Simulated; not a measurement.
# Os: a trial structure relaxed, part 2 of 3

Where does Os go from the start given, graphite type (P6_3/mmc, No. 194)?

DFT r2SCAN, scalar-relativistic, plane waves, PAW.

### Step 4. Rough relaxation on the coarse mesh

The input, input.yaml:

```yaml
crystal:
  lattice:
    - [4.180423763, 0.0, 0.0]
    - [-2.0902118815, 3.6203531774, 0.0]
    - [0.0, 0.0, 4.9021668708]
  atoms:
    - { symbol: Os, position: [0.0, 0.0, 0.25] }
    - { symbol: Os, position: [0.0, 0.0, 0.75] }
    - { symbol: Os, position: [0.3333333333, 0.6666666667, 0.75] }
    - { symbol: Os, position: [0.6666666667, 0.3333333333, 0.25] }
basis:
  ecutwfc: 500
kpoints:
  mp_grid: { grid: [6, 6, 4] }
hamiltonian:
  xc: r2scan
scf:
  occupations: { method: gaussian, width: 0.1 }
  lower_state_search: "off"
output:
  forces: true
  stress: true
  eigenvalues: true
relax:
  adjacent_minimum: "off"
  f_tol: 0.04
  max_steps: 70
  cell: { stress_tol: 0.4 }
```

What it wrote:

```text
Warning: RAYON_NUM_THREADS=1 ignored (pool sized by the plan → 1); use --threads N
Engine: dft, aarch64-unknown-linux-gnu
Pseudopotentials: kind: paw
Pseudopotential: Os, paw, valence charge 16, recommended cutoff 500 eV (meta_gga), Os.paw
Functional definition: r2SCAN
  parameter k0 = 0.174
  parameter k1 = 0.065
  parameter a1 = 4.9479
  exchange = r2scan_x(k0 = k0, k1 = k1, a1 = a1)
  correlation = r2scan_c
Crystal: 4 atoms, lattice volume = 74.192 Å³
Basis set: ecut = 500 eV, 1883 PW (Γ), exchange–correlation on 128×128×144 points (64 copies of the dense FFT grid, shifted against one another)
Bands: 39, of which v1, the nominal top of the filled ones, is band 32 counted from 1 (31 counted from 0)
Symmetry: 24 space group operations
Space group: P63/mmc (ITA 194), of the structure as read, at distance tolerance 4.2e-5 Å
k-points: 21 of 144
Non-local potential: Os, projectors of the file, l = 0: 3, l = 1: 2, l = 2: 2, l = 3: 1
PAW form: soft (Blöchl's): semilocal exchange-correlation on the pseudo side does not see the compensation charge
PAW frozen core: Os, regenerated for the run's functional (the file was generated under x = pbe(κ = 0.804, μ = 0.2195149727645171), c = pbe(β = 0.06672455060314922))
PAW one-centre angular grid: Os, 590 points (default); XC on 160 Gauss nodes
Initial density: superposition of atomic densities (neutral atoms: chi_scale 0, normalization atom), corrected by the library's trained network
Initial wavefunctions: pseudopotential atomic-orbital guess
Functional: x = r2scan, c = r2scan; τ floored in thin density (d = 2e-4 eV/Å³)
SCF iter   1: F=-45583.087134 eV  HF=-45583.164946 eV  |F-HF|=7.78e-2  |Δ(HF+E_count)|=         —  Δρ=1.43e-2  dr2=1.77e-1  dr2_τ=1.12e-1  ethr=1.77e-3  ⟨swp⟩=5.4  Hψ=2927  notcnv=0
preconditioner: auto → Kerker (q_TF=auto, 2.662 Å⁻¹)  [metal: Δε(μ)=0.034 eV  Ē_g=5.393 eV  σ=0.100 eV  W_gap=0.19  n_scr=22 (ndim 8)  ℏωp=24.4 eV  f_vac=0.000  D(μ)=7.05/eV (n_scr^D=84)]
SCF iter   2: F=-45583.151960 eV  HF=-45583.203477 eV  |F-HF|=5.15e-2  |Δ(HF+E_count)|=   3.85e-2  Δρ=7.98e-3  dr2=6.85e-2  dr2_τ=2.77e-2  ethr=2.77e-4  ⟨swp⟩=2.1  Hψ=1288  notcnv=0  defer=13
SCF iter   3: F=-45583.199389 eV  HF=-45583.201190 eV  |F-HF|=1.80e-3  |Δ(HF+E_count)|=   2.29e-3  Δρ=4.35e-3  dr2=1.07e-2  dr2_τ=1.95e-3  ethr=1.07e-4  ⟨swp⟩=1.6  Hψ=947  notcnv=0  defer=14
SCF iter   4: F=-45583.203079 eV  HF=-45583.202787 eV  |F-HF|=2.91e-4  |Δ(HF+E_count)|=   1.60e-3  Δρ=1.30e-3  dr2=1.21e-3  dr2_τ=4.97e-5  ethr=1.67e-5  ⟨swp⟩=2.2  Hψ=1091  notcnv=0  defer=14
SCF iter   5: F=-45583.203358 eV  HF=-45583.203330 eV  |F-HF|=2.72e-5  |Δ(HF+E_count)|=   5.43e-4  Δρ=3.18e-4  dr2=1.03e-4  dr2_τ=2.35e-6  ethr=1.89e-6  ⟨swp⟩=2.0  Hψ=1213  notcnv=0  defer=14
SCF iter   6: F=-45583.203385 eV  HF=-45583.203383 eV  |F-HF|=1.71e-6  |Δ(HF+E_count)|=   5.25e-5  Δρ=5.81e-5  dr2=3.05e-6  dr2_τ=2.35e-7  ethr=1.60e-7  ⟨swp⟩=2.0  Hψ=1223  notcnv=0  defer=14
SCF iter   7: F=-45583.203367 eV  HF=-45583.203367 eV  |F-HF|=2.47e-7  |Δ(HF+E_count)|=   1.62e-5  Δρ=1.88e-5  dr2=2.75e-7  dr2_τ=9.16e-9  ethr=4.76e-9  ⟨swp⟩=2.0  Hψ=1139  notcnv=0  defer=15
SCF iter   8: F=-45583.203367 eV  HF=-45583.203367 eV  |F-HF|=1.15e-8  |Δ(HF+E_count)|=   3.65e-7  Δρ=3.77e-6  dr2=6.72e-9  dr2_τ=7.96e-10  ethr=1.56e-10  ⟨swp⟩=7.1  Hψ=2998  notcnv=0
SCF 1 converged in 8 iterations: F = -45583.203367 eV  dr2 = 6.72e-9
relax step   1: F+E_penalty+E_count = -45583.20336715 eV  Δ(F+E_penalty+E_count) = +0.000e0 eV  max|allowed force component| = 5.551e-17 eV/Å  Δτ_max = 0.0000 Å  P = -0.808 GPa  Ω = 74.192 Å³  (8 SCF iters, dr2 threshold 1.00e-7 eV, accepted)
Crystal: 4 atoms, lattice volume = 73.216 Å³
Basis set: ecut = 500 eV, 1871 PW (Γ), exchange–correlation on 128×128×144 points (64 copies of the dense FFT grid, shifted against one another)
Initial density: handed on by an earlier stage of this run
Initial wavefunctions: those handed on with the density
iter 1 solved again at ethr=9.79e-6 eV; its pass at ethr=3.10e-3 eV (dr2=6.26e-3 eV) is discarded
SCF iter   1: F=-45583.217897 eV  HF=-45583.178975 eV  |F-HF|=3.89e-2  |Δ(HF+E_count)|=         —  Δρ=2.86e-3  dr2=6.44e-3  dr2_τ=5.58e-2  ethr=9.79e-6  ⟨swp⟩=1.3  Hψ=4181  notcnv=0
preconditioner: auto → Kerker (q_TF=auto, 2.668 Å⁻¹)  [metal: Δε(μ)=0.077 eV  Ē_g=5.485 eV  σ=0.100 eV  W_gap=0.41  n_scr=22 (ndim 8)  ℏωp=24.5 eV  f_vac=0.000  D(μ)=5.60/eV (n_scr^D=70)]
SCF iter   2: F=-45583.221163 eV  HF=-45583.223917 eV  |F-HF|=2.75e-3  |Δ(HF+E_count)|=   4.49e-2  Δρ=1.92e-3  dr2=3.90e-3  dr2_τ=1.09e-3  ethr=9.79e-6  ⟨swp⟩=2.0  Hψ=1476  notcnv=0
SCF iter   3: F=-45583.223891 eV  HF=-45583.223755 eV  |F-HF|=1.36e-4  |Δ(HF+E_count)|=   1.62e-4  Δρ=1.13e-3  dr2=4.51e-4  dr2_τ=4.77e-5  ethr=6.10e-6  ⟨swp⟩=1.1  Hψ=908  notcnv=0
SCF iter   4: F=-45583.223945 eV  HF=-45583.223919 eV  |F-HF|=2.54e-5  |Δ(HF+E_count)|=   1.64e-4  Δρ=3.09e-4  dr2=4.83e-5  dr2_τ=1.51e-5  ethr=7.05e-7  ⟨swp⟩=2.5  Hψ=1271  notcnv=0
SCF iter   5: F=-45583.223911 eV  HF=-45583.223910 eV  |F-HF|=9.29e-7  |Δ(HF+E_count)|=   8.75e-6  Δρ=1.06e-4  dr2=7.37e-6  dr2_τ=5.05e-7  ethr=7.55e-8  ⟨swp⟩=2.0  Hψ=1144  notcnv=0
SCF iter   6: F=-45583.223915 eV  HF=-45583.223914 eV  |F-HF|=4.47e-7  |Δ(HF+E_count)|=   3.92e-6  Δρ=2.55e-5  dr2=4.65e-7  dr2_τ=5.38e-8  ethr=1.15e-8  ⟨swp⟩=2.0  Hψ=1146  notcnv=0
SCF iter   7: F=-45583.223915 eV  HF=-45583.223915 eV  |F-HF|=2.13e-8  |Δ(HF+E_count)|=   5.22e-7  Δρ=7.26e-6  dr2=4.63e-8  dr2_τ=5.96e-9  ethr=6.25e-10  ⟨swp⟩=5.0  Hψ=2826  notcnv=0
the search or the solves at the SCF's close seem to have found levels that the self-consistency loop had missed (the run counts 1). By its estimate they hold under 1e-12 electrons; where the run keeps them, the occupations were computed again with them
SCF 2 converged in 7 iterations: F = -45583.223915 eV  dr2 = 4.63e-8
relax step   2: F+E_penalty+E_count = -45583.22391488 eV  Δ(F+E_penalty+E_count) = -2.055e-2 eV  max|allowed force component| = 2.498e-16 eV/Å  Δτ_max = 0.0000 Å  P = +1.359 GPa  Ω = 73.216 Å³  energy of the carried Pulay correction = +6.091e-4 eV  (7 SCF iters, dr2 threshold 4.00e-7 eV, accepted)
Crystal: 4 atoms, lattice volume = 73.732 Å³
Basis set: ecut = 500 eV, 1895 PW (Γ), exchange–correlation on 128×128×144 points (64 copies of the dense FFT grid, shifted against one another)
iter 1 solved again at ethr=7.05e-6 eV; its pass at ethr=3.10e-3 eV (dr2=4.51e-3 eV) is discarded
SCF iter   1: F=-45583.220172 eV  HF=-45583.208356 eV  |F-HF|=1.18e-2  |Δ(HF+E_count)|=         —  Δρ=2.18e-3  dr2=4.42e-3  dr2_τ=2.39e-2  ethr=7.05e-6  ⟨swp⟩=2.0  Hψ=4178  notcnv=0
preconditioner: auto → Kerker (q_TF=auto, 2.665 Å⁻¹)  [metal: Δε(μ)=0.063 eV  Ē_g=5.415 eV  σ=0.100 eV  W_gap=0.34  n_scr=22 (ndim 8)  ℏωp=24.5 eV  f_vac=0.000  D(μ)=5.13/eV (n_scr^D=58)]
SCF iter   2: F=-45583.222388 eV  HF=-45583.224153 eV  |F-HF|=1.76e-3  |Δ(HF+E_count)|=   1.58e-2  Δρ=1.41e-3  dr2=2.38e-3  dr2_τ=7.22e-4  ethr=6.91e-6  ⟨swp⟩=2.2  Hψ=1365  notcnv=0
SCF iter   3: F=-45583.223964 eV  HF=-45583.223994 eV  |F-HF|=2.96e-5  |Δ(HF+E_count)|=   1.59e-4  Δρ=7.21e-4  dr2=3.07e-4  dr2_τ=2.61e-5  ethr=3.71e-6  ⟨swp⟩=1.2  Hψ=915  notcnv=0
SCF iter   4: F=-45583.224015 eV  HF=-45583.224010 eV  |F-HF|=5.43e-6  |Δ(HF+E_count)|=   1.60e-5  Δρ=2.41e-4  dr2=3.52e-5  dr2_τ=9.42e-6  ethr=4.80e-7  ⟨swp⟩=2.1  Hψ=1108  notcnv=0
SCF iter   5: F=-45583.224024 eV  HF=-45583.224023 eV  |F-HF|=9.26e-7  |Δ(HF+E_count)|=   1.27e-5  Δρ=6.34e-5  dr2=2.87e-6  dr2_τ=4.25e-7  ethr=5.51e-8  ⟨swp⟩=2.2  Hψ=1101  notcnv=0
SCF iter   6: F=-45583.224025 eV  HF=-45583.224024 eV  |F-HF|=1.52e-7  |Δ(HF+E_count)|=   1.74e-6  Δρ=1.73e-5  dr2=2.34e-7  dr2_τ=1.12e-8  ethr=6.25e-10  ⟨swp⟩=3.0  Hψ=3212  notcnv=0
SCF 3 converged in 6 iterations: F = -45583.224025 eV  dr2 = 2.34e-7
relax step   3: F+E_penalty+E_count = -45583.22402458 eV  Δ(F+E_penalty+E_count) = -1.097e-4 eV  max|allowed force component| = 2.961e-16 eV/Å  Δτ_max = 0.0000 Å  P = -1.021 GPa  Ω = 73.732 Å³  energy of the carried Pulay correction = +2.744e-4 eV  (6 SCF iters, dr2 threshold 4.00e-7 eV, accepted)
Crystal: 4 atoms, lattice volume = 73.544 Å³
iter 1 solved again at ethr=1.78e-6 eV; its pass at ethr=3.10e-3 eV (dr2=1.14e-3 eV) is discarded
SCF iter   1: F=-45583.226000 eV  HF=-45583.223280 eV  |F-HF|=2.72e-3  |Δ(HF+E_count)|=         —  Δρ=1.10e-3  dr2=1.08e-3  dr2_τ=5.88e-3  ethr=1.78e-6  ⟨swp⟩=2.0  Hψ=4128  notcnv=0
preconditioner: auto → Kerker (q_TF=auto, 2.666 Å⁻¹)  [metal: Δε(μ)=0.080 eV  Ē_g=5.443 eV  σ=0.100 eV  W_gap=0.43  n_scr=22 (ndim 8)  ℏωp=24.5 eV  f_vac=0.000  D(μ)=5.22/eV (n_scr^D=58)]
SCF iter   2: F=-45583.226509 eV  HF=-45583.226969 eV  |F-HF|=4.60e-4  |Δ(HF+E_count)|=   3.69e-3  Δρ=7.09e-4  dr2=6.12e-4  dr2_τ=1.76e-4  ethr=1.68e-6  ⟨swp⟩=2.3  Hψ=1475  notcnv=0
SCF iter   3: F=-45583.226925 eV  HF=-45583.226928 eV  |F-HF|=2.93e-6  |Δ(HF+E_count)|=   4.08e-5  Δρ=3.63e-4  dr2=7.10e-5  dr2_τ=7.74e-6  ethr=9.57e-7  ⟨swp⟩=1.2  Hψ=914  notcnv=0
SCF iter   4: F=-45583.226919 eV  HF=-45583.226917 eV  |F-HF|=1.15e-6  |Δ(HF+E_count)|=   1.08e-5  Δρ=1.30e-4  dr2=9.78e-6  dr2_τ=1.75e-6  ethr=1.11e-7  ⟨swp⟩=2.7  Hψ=1136  notcnv=0
SCF iter   5: F=-45583.226921 eV  HF=-45583.226921 eV  |F-HF|=2.90e-7  |Δ(HF+E_count)|=   3.31e-6  Δρ=2.66e-5  dr2=4.48e-7  dr2_τ=8.08e-8  ethr=1.53e-8  ⟨swp⟩=2.0  Hψ=1101  notcnv=0
SCF iter   6: F=-45583.226921 eV  HF=-45583.226921 eV  |F-HF|=3.25e-8  |Δ(HF+E_count)|=   4.11e-7  Δρ=7.67e-6  dr2=4.34e-8  dr2_τ=2.86e-9  ethr=6.25e-10  ⟨swp⟩=4.4  Hψ=2750  notcnv=0
SCF 4 converged in 6 iterations: F = -45583.226921 eV  dr2 = 4.34e-8
relax step   4: F+E_penalty+E_count = -45583.22692114 eV  Δ(F+E_penalty+E_count) = -2.897e-3 eV  max|allowed force component| = 2.220e-16 eV/Å  Δτ_max = 0.0000 Å  P = -0.076 GPa  Ω = 73.544 Å³  energy of the carried Pulay correction = +3.971e-4 eV  (6 SCF iters, dr2 threshold 4.00e-7 eV, accepted)
Initial wavefunctions: pseudopotential atomic-orbital guess (no wavefunctions were taken with the density)
iter 1 solved again at ethr=2.05e-7 eV; its pass at ethr=3.10e-3 eV (dr2=1.31e-4 eV) is discarded
SCF iter   1: F=-45583.226595 eV  HF=-45583.226520 eV  |F-HF|=7.52e-5  |Δ(HF+E_count)|=         —  Δρ=1.28e-4  dr2=5.49e-7  dr2_τ=4.49e-6  ethr=2.05e-7  ⟨swp⟩=3.2  Hψ=4943  notcnv=0
preconditioner: auto → Kerker (q_TF=auto, 2.666 Å⁻¹)  [metal: Δε(μ)=0.083 eV  Ē_g=5.442 eV  σ=0.100 eV  W_gap=0.44  n_scr=22 (ndim 8)  ℏωp=24.5 eV  f_vac=0.000  D(μ)=5.27/eV (n_scr^D=58)]
SCF iter   2: F=-45583.226587 eV  HF=-45583.226564 eV  |F-HF|=2.29e-5  |Δ(HF+E_count)|=   4.48e-5  Δρ=6.55e-5  dr2=1.61e-7  dr2_τ=9.24e-7  ethr=8.58e-10  ⟨swp⟩=2.3  Hψ=1451  notcnv=0
SCF iter   3: F=-45583.226587 eV  HF=-45583.226587 eV  |F-HF|=1.04e-8  |Δ(HF+E_count)|=   2.31e-5  Δρ=3.72e-6  dr2=1.12e-8  dr2_τ=2.49e-9  ethr=2.51e-10  ⟨swp⟩=2.0  Hψ=1167  notcnv=0
SCF iter   4: F=-45583.226587 eV  HF=-45583.226587 eV  |F-HF|=4.28e-9  |Δ(HF+E_count)|=   1.42e-8  Δρ=3.17e-6  dr2=1.19e-8  dr2_τ=2.16e-9  ethr=4.00e-12  ⟨swp⟩=5.5  Hψ=2816  notcnv=0
SCF iter   5: F=-45583.226587 eV  HF=-45583.226587 eV  |F-HF|=5.82e-10  |Δ(HF+E_count)|=   2.04e-9  Δρ=1.24e-6  dr2=1.70e-9  dr2_τ=3.74e-10  ethr=4.00e-12  ⟨swp⟩=2.9  Hψ=2858  notcnv=0
SCF 5 converged in 5 iterations: F = -45583.226587 eV  dr2 = 1.70e-9
relax step   5: F+E_penalty+E_count = -45583.22658746 eV  Δ(F+E_penalty+E_count) = +3.337e-4 eV  max|allowed force component| = 1.480e-16 eV/Å  Δτ_max = 0.0000 Å  P = -0.079 GPa  Ω = 73.544 Å³  stress off target by 1.39e-1 GPa  SCF on the basis re-selected at this cell (its energy is not comparable with the rows above)  (5 SCF iters)
basis re-selected at this cell: Δ(F+E_penalty+E_count) = +3.337e-4 eV, ΔP = -0.003 GPa vs the last step (what re-selecting the basis moved, of the pressure what is left beyond the Pulay correction that the steps carried, after the strain that the cell walked since its last selection, with what the two solves' SCF thresholds leave and, on support functions, any second-order correction that the steps lacked; it is no measure of the basis error at this ecutwfc). This SCF's stress stands 1.39e-1 GPa from its target on what of the cell is left free (relax.cell.stress_tol is 4.00e-1 GPa) and its largest allowed force component is 1.48e-16 eV/Å (relax.f_tol is 4.00e-2 eV/Å): within both
SCF converged after 5 iterations
Free energy (F): -45583.226587 eV
Harris-Foulkes:  -45583.226587 eV  (|F-HF|=5.82e-10)
Internal energy: -45583.200250 eV  (E = F + TS)
E sigma→0 (E₀):  -45583.213419 eV
Entropy (-TS):   -0.026338 eV (-6.584 meV/atom)
Fermi energy:    18.896703 eV
--- Per-component energies (eV) ---
  E_band       = -763.540583
  E_kinetic    = 2251.117248
  E_local      = -4900.767197  (includes V_loc(G=0)·N_el)
  E_nonlocal   = -1.181339
  E_hartree    = 1964.846202
  E_xc         = -1005.122949
  E_vxc        = -1246.686821  (∫ρ·V_xc dr)
  E_paw        = -36157.726803  (= ΣΔE_a)
  E_vpaw       = -868.923336  (= ΣTr[D̂ρ^β])
  E_aug_tail   = -0.000624  (compensation charges beyond the density's cutoff)
  E_vtau       = 73.210928  (kinetic-family band-sum trace: ∫τ·v_τ [+ j·A + Jᵃ·Aᵃ] dr)
  E_ewald      = -7732.824737
  E_core_change = -1.540051  (= ΣΔE_core)
  E_smearing   = -0.026338  (= −TS)
  E_closure    = 0.000000  (closes the sum)
  Σ components = -45583.226587   (vs F -45583.226587, Δ=0.00e0)
--- Forces (eV/Å), atoms counted from 1 ---
  atom   1  Os     0.00000000    -0.00000000     0.00000000
  atom   2  Os    -0.00000000     0.00000000    -0.00000000
  atom   3  Os     0.00000000    -0.00000000    -0.00000000
  atom   4  Os     0.00000000     0.00000000     0.00000000
  max |Σ_I F_I| component: 7.40e-17 eV/Å
--- Stress (GPa, compression-positive) ---
       -0.048967      -0.000000      -0.000000
       -0.000000      -0.048967       0.000000
       -0.000000       0.000000      -0.139449
  P = ⅓ Tr σ = -0.0791 GPa (-0.791 kbar)
--- Band table (eV; the first three rows and the last of 21) ---
  k-point 0: bands = ["-70.1004", "-69.9387", "-69.3548", "-69.3478", "-29.8971", "-29.2365", "-29.2365", "-29.0743", "-29.0743", "-28.1871", "-28.1047", "-27.9643", "-27.9433", "-27.9433", "-27.9271", "-27.9271", "9.3520", "11.9376", "12.8659", "12.9689", "12.9689", "15.1466", "15.1466", "15.7989", "15.7989", "16.0196", "16.0196", "16.5822", "16.5822", "16.9004", "16.9004", "17.5632", "18.4304", "19.4553", "19.4553", "19.9138", "20.1298", "20.1298", "26.4381"]
  k-point 1: bands = ["-70.0768", "-69.9625", "-69.3539", "-69.3490", "-29.6538", "-29.2122", "-29.2122", "-29.0975", "-29.0975", "-28.4157", "-28.0951", "-28.0267", "-27.9419", "-27.9419", "-27.9306", "-27.9306", "9.9888", "12.5170", "12.7714", "13.3628", "13.3628", "15.1217", "15.1217", "15.2988", "15.2988", "16.0711", "16.0711", "16.6673", "16.6673", "16.8666", "17.4051", "17.4051", "17.6119", "19.1399", "19.1399", "19.3097", "19.3097", "20.0881", "26.0292"]
  k-point 2: bands = ["-70.0197", "-70.0197", "-69.3515", "-69.3515", "-29.1543", "-29.1543", "-29.1543", "-29.1543", "-29.0452", "-29.0452", "-28.0692", "-28.0692", "-27.9373", "-27.9373", "-27.9373", "-27.9373", "11.3594", "11.3594", "14.2444", "14.2444", "14.2444", "14.2444", "14.9320", "14.9320", "15.7382", "15.7382", "15.7382", "15.7382", "17.1253", "17.1253", "17.1253", "17.1253", "18.1961", "18.1961", "18.8420", "18.8420", "18.8420", "18.8420", "26.8793"]
  k-point 20: bands = ["-70.0018", "-70.0018", "-69.3708", "-69.3708", "-29.2731", "-29.2731", "-29.0259", "-29.0259", "-28.8143", "-28.8143", "-28.2910", "-28.2910", "-28.0897", "-28.0897", "-27.8045", "-27.8045", "12.8235", "12.8235", "12.9396", "12.9396", "13.9576", "13.9576", "14.7637", "14.7637", "15.0852", "15.0852", "15.1258", "15.1258", "17.4038", "17.4038", "18.0798", "18.0798", "19.5997", "19.5997", "20.7765", "20.7765", "20.7794", "20.7794", "20.8559"]
--- Relaxed structure (4 steps of the walk, 4 accepted, 1 SCFs on fresh bases) ---
  F+E_penalty+E_count = -45583.22658746 eV   max|allowed force component| = 1.480e-16 eV/Å   (the final SCF, on the basis selected at the relaxed cell)
  cell:  # Å, volume = 73.5440 Å³
    - [4.20386503839678, 5.109476582395337e-34, 3.1934228639970856e-34]
    - [-2.10193251919839, 3.6406539173328563, -4.904773018995291e-35]
    - [3.7447619322167426e-34, 1.497904772886697e-34, 4.805286281386225]
  atoms:
    - { symbol: Os, position: [-5.275112732609448e-34, 1.9948985465270518e-35, 0.25] }
    - { symbol: Os, position: [-3.596897394278548e-34, 2.3273816376148926e-34, 0.75] }
    - { symbol: Os, position: [0.33333333333333337, 0.6666666666666669, 0.75] }
    - { symbol: Os, position: [0.6666666666666667, 0.33333333333333337, 0.25] }
```

Run time: 35 s. Hardware: 1 thread of an Arm CPU, shared host; peak memory 0.52 GiB.

Relaxation path:

```
step  energy from step 1 (eV/cell)  largest force component (eV/Å)  pressure (GPa)  volume (Å³)
   1                        0.0000                          0.0000           -0.81        74.19
   2                       -0.0205                          0.0000            1.36        73.22
   3                       -0.0207                          0.0000           -1.02        73.73
   4                       -0.0236                          0.0000           -0.08        73.54
   5                       -0.0232                          0.0000           -0.08        73.54
```

Step 1 is the start. Step 5 repeats the geometry before it on a plane-wave basis chosen anew for that cell, so its energy need not be comparable with the rows above.

|  | before | after | change |
| --- | --- | --- | --- |
| a (Å) | 4.180 | 4.204 | +0.6 % |
| b (Å) | 4.180 | 4.204 | +0.6 % |
| c (Å) | 4.902 | 4.805 | -2.0 % |
| volume (Å³/atom) | 18.55 | 18.39 | -0.9 % |
| shortest distance (Å) | 2.414 | 2.403 | -0.5 % |
| space group (0.01 Å) | P6_3/mmc | P6_3/mmc | same |

The run keeps the 24 symmetry operations of the start, so it could not have lowered the symmetry.

(Part 2 of 3 ends here.)
